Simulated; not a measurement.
Debugging a rigid scan of one bond length of B2FH3O, SMILES OBBF (the DFT code, driven from Python).

Input file `b2fh3o.xyz`:
```text
7

O    -0.75550    1.11600   -0.84770
B    -0.02060    0.60500    0.23850
B     0.60420   -0.90870    0.10110
F     0.49520   -1.68580   -1.08090
H    -1.73500    0.88840   -0.67670
H     0.16730    1.26520    1.21270
H     1.30550   -1.34810    1.00740
```

`scan_b2fh3o.py`
```python
'''Stretching a bond of B2FH3O, the rest held rigid.'''

import dft as az
import numpy as np


def main() -> None:
    geometry = az.Crystal.molecule_from_extxyz('b2fh3o.xyz')

    symbols = [site.symbol for site in geometry.cartesian_sites]
    start = np.array([site.position_ang for site in geometry.cartesian_sites])
    axis = (start[5] - start[1]) / np.linalg.norm(start[5] - start[1])
    moving = [5]
    lengths, energies = [1.049, 1.096, 1.144, 1.192, 1.239, 1.287, 1.335, 1.406], []
    for length in lengths:
        xyz = start.copy()
        xyz[moving] += (length - np.linalg.norm(start[5] - start[1])) * axis
        point = az.Crystal.molecule()
        for symbol, place in zip(symbols, xyz):
            point = point.atom(symbol, place.tolist())
        calc = (
            point.calculation()
            .basis('cc-pVDZ')
            .functional('r2SCAN', dispersion='d4')
        )
        summary = calc.run().report
        energies.append(summary['free_energy_ev'])
        print(f'r = {length:6.3f} A  E = {energies[-1]:.5f} eV  <S^2> = {abs(summary["mean_field"]["state"]["spin_squared"]):.3f}')

    # quartic fit about the minimum
    fit = np.polynomial.Polynomial.fit(lengths, np.array(energies) - min(energies), 4).convert()
    roots = [r.real for r in fit.deriv().roots() if abs(r.imag) < 1e-9 and fit.deriv(2)(r.real) > 0]
    r_e = min(roots, key=lambda r: abs(r - lengths[int(np.argmin(energies))]))
    print(f'minimum of the fit at {r_e:.4f} A, force constant {fit.deriv(2)(r_e):.2f} eV/A^2')


if __name__ == '__main__':
    main()
```

```console
$ python scan_b2fh3o.py
Traceback (most recent call last):
  File "scan_b2fh3o.py", line 38, in <module>
    main()
    ~~~~^^
  File "scan_b2fh3o.py", line 23, in main
    .basis('cc-pVDZ')
     ~~~~~^^^^^^^^^^^
  ...
dft.errors.InputError: .basis: cutoff (an energy: a number in eV, or e.g. 30 * az.Ry) is a number, got 'cc-pVDZ'
$ echo $?
1
```
(Library frames cut from the traceback.)

Why does it end like this?

The fault: the basis name must go under gaussian=. The correction:

```diff
--- before
+++ after
@@ -22,3 +22,3 @@
             point.calculation()
-            .basis('cc-pVDZ')
+            .basis(gaussian='cc-pVDZ')
             .functional('r2SCAN', dispersion='d4')
```

After the fix:

```console
$ python scan_b2fh3o.py
r =  1.049 A  E = -6162.44449 eV  <S^2> = 0.000
r =  1.096 A  E = -6162.66717 eV  <S^2> = 0.000
r =  1.144 A  E = -6162.80300 eV  <S^2> = 0.000
r =  1.192 A  E = -6162.86550 eV  <S^2> = 0.000
r =  1.239 A  E = -6162.87056 eV  <S^2> = 0.000
r =  1.287 A  E = -6162.83067 eV  <S^2> = 0.000
r =  1.335 A  E = -6162.75531 eV  <S^2> = 0.000
r =  1.406 A  E = -6162.59609 eV  <S^2> = 0.000
minimum of the fit at 1.2196 A, force constant 21.75 eV/A^2
```

What to keep in mind:
- Total energies depend on the basis set; only differences at equal settings carry meaning.
- The rest of the molecule is held rigid at a force-field or estimated start geometry, and the basis set is modest; single-reference methods fail as a bond breaks.
- The orbitals are restricted, so S² is zero by construction.
- Timing: 17 s on 1 thread of Arm Neoverse V2, on a shared host, peak memory 0.19 GiB.
